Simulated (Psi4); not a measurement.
# r2SCAN/def2-SVPD (core potential) run of SnH3OF (SMILES [OH][SnH2][F])

What is the vertical singlet–triplet gap of SnH3OF at r2SCAN/def2-SVPD (core potential)? 

The results are computed with Psi4 1.11.

### 1 Starting point

SnH3OF has 6 atoms, charge 0, and is taken as a singlet. SMILES: `[OH][SnH2][F]`. Geometry: relaxed at PBE0-D4/def2-TZVP. This is one conformer, not always the lowest.

Bond lengths: O1–Sn2 1.948 Å, Sn2–F3 1.922 Å, O1–H4 0.960 Å, Sn2–H5 1.701 Å, Sn2–H6 1.692 Å. Angles: O1–Sn2–F3 105.3°, O1–Sn2–H5 111.8°, O1–Sn2–H6 106.0°, F3–Sn2–H5 104.3°, F3–Sn2–H6 107.5°, Sn2–O1–H4 114.0°, H5–Sn2–H6 120.8°.

### 2 A single-point energy at r2SCAN/def2-SVPD (core potential)

input.inp reads:

```
memory 2200 mb

molecule m {
  0 1
  O     -1.414400    -0.333000    -0.425000
  Sn     0.302300     0.255900     0.283700
  F      1.409100    -1.315100     0.302100
  H     -1.368600    -0.685700    -1.316700
  H      1.096100     1.317100    -0.782100
  H      0.017500     0.696700     1.891900
  symmetry c1
}

set basis def2-SVPD
set puream true
set e_convergence 1e-09
set d_convergence 1e-08
set scf_type pk
set dft_radial_points 99
set dft_spherical_points 590

energy("r2scan")
print_variables()
```

Started as:

```sh
psi4 -i input.inp -o input.out -n 1
```

input.out:

```text
[...]
    !!!  WARNING: ECP capability is in beta. Please check occupations closely.  !!!
[...]
  Running in c1 symmetry.
[...]
  Nuclear repulsion =  145.590402924990826
[...]
  Multiplicity = 1
[...]
  Nalpha       = 21
  Nbeta        = 21
[...]
    Number of basis functions: 102
[...]
   @RKS iter   1:  -390.68700348906236   -1.09025e+00   9.36804e-03 ADIIS/DIIS
[...]
   @RKS iter  12:  -391.06618670056474   -5.05906e-12   4.66539e-09 DIIS
[...]
    Orbital Energies [Eh]
    ---------------------
    Doubly Occupied:
       1A    -24.456371     2A    -18.974234     3A     -5.084684
       4A     -3.426269     5A     -3.424231     6A     -3.421874
       7A     -1.088781     8A     -1.028954     9A     -1.012406
      10A     -1.010343    11A     -1.009491    12A     -0.990168
      13A     -0.917592    14A     -0.518026    15A     -0.433806
      16A     -0.371601    17A     -0.365944    18A     -0.346784
      19A     -0.321944    20A     -0.308521    21A     -0.286093
[...]
  @RKS Final Energy:  -391.06618670056474
   => Energetics <=
    Nuclear Repulsion Energy =            145.5904029249908262
    One-Electron Energy =                -911.3335311656201156
    Two-Electron Energy =                 412.9262635818691933
    DFT Exchange-Correlation Energy =     -38.2493220418046533
    Empirical Dispersion Energy =           0.0000000000000000
    VV10 Nonlocal Energy =                  0.0000000000000000
    Total Energy =                       -391.0661867005647423
[...]
 Multipole Moments:
 ------------------------------------------------------------------------------------
     Multipole            Electronic (a.u.)      Nuclear  (a.u.)        Total (a.u.)
 ------------------------------------------------------------------------------------
 L = 1.  Multiply by 2.5417464519 to convert [e a0] to [Debye]
 Dipole X            :          5.4944936           -5.5037722           -0.0092786
 Dipole Y            :         16.0393183          -15.1119238            0.9273945
 Dipole Z            :          6.1111669           -6.3430160           -0.2318491
 Magnitude           :                                                    0.9559815
[...]
```

Run time: 30 s. Hardware: 1 thread of INTEL XEON PLATINUM 8581C at 2.10GHz (Emerald Rapids), shared host; peak memory 1.1 GiB.

### 3 The triplet: energy and forces at U-r2SCAN/def2-SVPD (core potential)

fh3osn.json reads:

```json
{
  "schema_name": "qcschema_input",
  "schema_version": 1,
  "molecule": {
    "schema_name": "qcschema_molecule",
    "schema_version": 2,
    "symbols": ["O", "Sn", "F", "H", "H", "H"],
    "geometry": [-2.67282863, -0.6292788, -0.8031336, 0.57126421, 0.48358092, 0.5361153, 2.66281308, -2.48517883, 0.57088626, -2.58627917, -1.2957852, -2.48820239, 2.07132881, 2.48895828, -1.4779548, 0.03307021, 1.31657219, 3.57517286],
    "molecular_charge": 0,
    "molecular_multiplicity": 3,
    "fix_symmetry": "c1",
    "fix_com": true,
    "fix_orientation": true
  },
  "driver": "gradient",
  "model": {
    "method": "r2scan",
    "basis": "def2-SVPD"
  },
  "keywords": {
    "reference": "uks",
    "puream": true,
    "e_convergence": 1e-09,
    "d_convergence": 1e-08,
    "scf_type": "pk",
    "dft_radial_points": 99,
    "dft_spherical_points": 590,
    "maxiter": 100
  }
}
```

Started as:

```sh
psi4 --qcschema fh3osn.json -n 1 --memory 2200MB
```

stdout, cut to the lines that bear on the results:

```text
[...]
    !!!  WARNING: ECP capability is in beta. Please check occupations closely.  !!!
[...]
  Running in c1 symmetry.
[...]
  Nuclear repulsion =  145.590402903638193
[...]
  Multiplicity = 3
[...]
  Nalpha       = 22
  Nbeta        = 20
[...]
    Number of basis functions: 102
[...]
   @UKS iter   1:  -390.34367347519725   -7.70528e-01   1.02911e-02 DIIS/ADIIS
[...]
   @UKS iter  22:  -390.84531062115639   -4.71800e-12   6.70824e-09 DIIS
[...]
   @S^2 Observed:                2.015063034E+00
[...]
  @UKS Final Energy:  -390.84531062115639
   => Energetics <=
    Nuclear Repulsion Energy =            145.5904029036381928
    One-Electron Energy =                -910.7635089528776007
    Two-Electron Energy =                 412.5330547787227147
    DFT Exchange-Correlation Energy =     -38.2052593506396647
    Empirical Dispersion Energy =           0.0000000000000000
    VV10 Nonlocal Energy =                  0.0000000000000000
    Total Energy =                       -390.8453106211563863
[...]
 Multipole Moments:
 ------------------------------------------------------------------------------------
     Multipole            Electronic (a.u.)      Nuclear  (a.u.)        Total (a.u.)
 ------------------------------------------------------------------------------------
 L = 1.  Multiply by 2.5417464519 to convert [e a0] to [Debye]
 Dipole X            :        -14.9674223           14.6686211           -0.2988012
 Dipole Y            :         14.9197422          -14.2523144            0.6674278
 Dipole Z            :        -10.4570531           10.1164598           -0.3405933
 Magnitude           :                                                    0.8066882
[...]
  -Total Gradient:
     Atom            X                  Y                   Z
    ------   -----------------  -----------------  -----------------
       1        0.073103665497     0.007032677012     0.014930384745
       2       -0.005734859359     0.007181892557    -0.020653369551
       3       -0.028447494921     0.028535386728    -0.002712061409
       4        0.003700046030     0.018654768506     0.018930222391
       5       -0.037995029876    -0.046514542100     0.029729654909
       6       -0.004619902124    -0.014832037490    -0.040197350347
[...]
```

The result, in JSON:

```text
{
 "driver": "gradient",
 "model": {
  "method": "r2scan",
  "basis": "def2-SVPD"
 },
 "success": true,
 "return_result": [0.0731036654968194, 0.007032677012088456, 0.014930384744519076, -0.005734859359294211, 0.007181892557187621, -0.020653369551082736, -0.028447494921100255, 0.028535386728273552, -0.0027120614087103277, 0.0037000460304497515, 0.018654768505699887, 0.01893022239080927, -0.03799502987640363, -0.04651454210019122, 0.029729654908933353, -0.004619902123955709, -0.014832037489580119, -0.040197350346519736],
 "properties": {
  "calcinfo_nbasis": 102,
  "calcinfo_nmo": 102,
  "calcinfo_nalpha": 22,
  "calcinfo_nbeta": 20,
  "calcinfo_natom": 6,
  "nuclear_repulsion_energy": 145.5904029036382,
  "return_energy": -390.8453106211564,
  "return_gradient": [0.0731036654968194, 0.007032677012088456, 0.014930384744519076, -0.005734859359294211, 0.007181892557187621, -0.020653369551082736, -0.028447494921100255, 0.028535386728273552, -0.0027120614087103277, 0.0037000460304497515, 0.018654768505699887, 0.01893022239080927, -0.03799502987640363, -0.04651454210019122, 0.029729654908933353, -0.004619902123955709, -0.014832037489580119, -0.040197350346519736],
  "scf_one_electron_energy": -910.7635089528776,
  "scf_two_electron_energy": 412.5330547787227,
  "scf_xc_energy": -38.205259350639665,
  "scf_dipole_moment": [-0.298801191266703, 0.6674278097554094, -0.34059333036209694],
  "scf_total_energy": -390.8453106211564,
  "scf_total_gradient": [0.0731036654968194, 0.007032677012088456, 0.014930384744519076, -0.005734859359294211, 0.007181892557187621, -0.020653369551082736, -0.028447494921100255, 0.028535386728273552, -0.0027120614087103277, 0.0037000460304497515, 0.018654768505699887, 0.01893022239080927, -0.03799502987640363, -0.04651454210019122, 0.029729654908933353, -0.004619902123955709, -0.014832037489580119, -0.040197350346519736],
  "scf_iterations": 22
 }
}
```

It took 83 s on 1 thread of INTEL XEON PLATINUM 8581C at 2.10GHz (Emerald Rapids), shared host; peak memory 1.2 GiB.

### 4 Results

Level: r2SCAN/def2-SVPD (core potential).

```
                                        quantity          value
                           singlet: total energy  -391.06619 Eh
                          singlet: dipole moment         2.43 D
                            singlet: HOMO energy       -7.78 eV
                            singlet: LUMO energy       -1.28 eV
                          singlet: HOMO–LUMO gap        6.50 eV
                           triplet: total energy  -390.84531 Eh
                          triplet: dipole moment         2.05 D
     triplet: HOMO energy (highest over α and β)       -2.44 eV
                                   triplet: ⟨S²⟩          2.015
               triplet: largest force on an atom     3.854 eV/Å
vertical energy of the triplet above the singlet       6.010 eV
```

In words: At this shape the triplet lies 6.01 eV (139 kcal/mol) above the singlet.
